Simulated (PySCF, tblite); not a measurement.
# C₄H₉SeSi radical: geometry, infrared bands and EPR parameters

What infrared bands and EPR parameters should C₄H₉SeSi radical (`[Se][C@@H]1CCC[SiH2]1`) show?

Programs: tblite 0.8.0 and PySCF 2.14.0, with density-fitted response routines of our own. Each step states its level of theory. These are calculated values for one molecule in the gas phase, unless marked as measured. Atoms count from 0, in the outputs and in this text.

## Step 1: The starting structure

15 atoms, charge 0, multiplicity 2; geometry from: force field or distance geometry start.

Bonds of the start (Å): Se0–C1 1.93, C1–C2 1.47, C2–C3 1.48, C3–C4 1.48, C4–Si5 1.88, Si5–C1 1.87, C1–H6 1.11, C2–H7 1.11, C2–H8 1.12, C3–H9 1.11, C3–H10 1.11, C4–H11 1.11, C4–H12 1.09, Si5–H13 1.45, Si5–H14 1.45.

## Step 2: Optimising the geometry with GFN2-xTB

What the job is given:

```
{"job": {"kind": "relax", "xc": "GFN2-xTB", "basis": "xTB"}, "charge": 0, "multiplicity": 2}
Se     1.020700    -2.833300     0.876700
C      0.310900    -1.042800     0.806200
C     -0.860400    -0.849900    -0.059600
C     -1.051500     0.549400    -0.499400
C      0.080800     1.433700    -0.146600
Si     1.462700     0.167800    -0.042000
H      0.076300    -0.667000     1.820000
H     -1.779500    -1.179000     0.475300
H     -0.696100    -1.483000    -0.970200
H     -1.180300     0.560800    -1.599300
H     -1.998700     0.953800    -0.085200
H     -0.078400     1.812800     0.887400
H      0.313300     2.222400    -0.866700
H      2.577900     0.593400     0.775300
H      1.797800    -0.230900    -1.393900
```

On the command line:

```console
$ OMP_NUM_THREADS=1 python probes_run.py task.json out
```

The driver reads the jobs from task.json and runs them one after another.

**Question.** This job is followed by: GFN2-xTB harmonic vibrations, gas phase; UKS B3LYP, def2-TZVP-core on Se, pcH-1 on C H Si, non-relativistic, mean-field spin-orbit, GIAO. What will the session give for the following? strongest single infrared mode (GFN2-xTB); zero-point energy (GFN2-xTB); g(iso) (B3LYP); ⟨S²⟩; largest a(iso); potential on the surface of density 0.002 e/bohr³, 1st and 99th percentile; property runs in this session.

**Answer**, as computed:

```
                                                                  quantity                                            value
                                 strongest single infrared mode (GFN2-xTB)                            2266 cm⁻¹, 325 km/mol
                                              zero-point energy (GFN2-xTB)                                    73.0 kcal/mol
                                                            g(iso) (B3LYP)                                          2.50334
                                                                      ⟨S²⟩                               0.753 (exact 0.75)
                                                            largest a(iso)                           29Si on Si5, -49.7 MHz
potential on the surface of density 0.002 e/bohr³, 1st and 99th percentile                               -1.00 V and 1.12 V
                                             property runs in this session  1, of which 0 failed and 1 gave unsound results
```

What this shows: The optimisation took 100 steps and gained 0.610 eV; among the close pairs (by a distance rule), C1–Si5 changed most, from 1.874 to 1.934 Å. All 39 modes are real, so the xTB geometry is a minimum. The strongest single mode, at 2266 cm⁻¹, moves mainly H13. Unscaled tight-binding wavenumbers are off by several per cent, some by more. Its intensities can rank the bands wrongly. Se0 carries the largest spin population, 0.93 e. The isotropic g lies 501.0 ppt above the free-electron value. These values are not to be trusted: the run shows nearly degenerate orbitals, where second-order g theory doesn't apply. The hyperfine terms hold no scalar relativity, which the heavier nuclei need. Their spin-orbit part is missing too, as the state is near-degenerate. These values are for one conformer; the search (at its own cheap level) found 2 more, at 0.00, 0.12 kcal/mol (those within 0.05 may be mirror or relabelled copies), and measured spectra average over such forms.

Wall-clock times with 15 atoms in the input: PySCF, 2.8 min, on one thread of Arm Neoverse V2. The times give a sense of scale. The hosts were shared, so the times are rough.
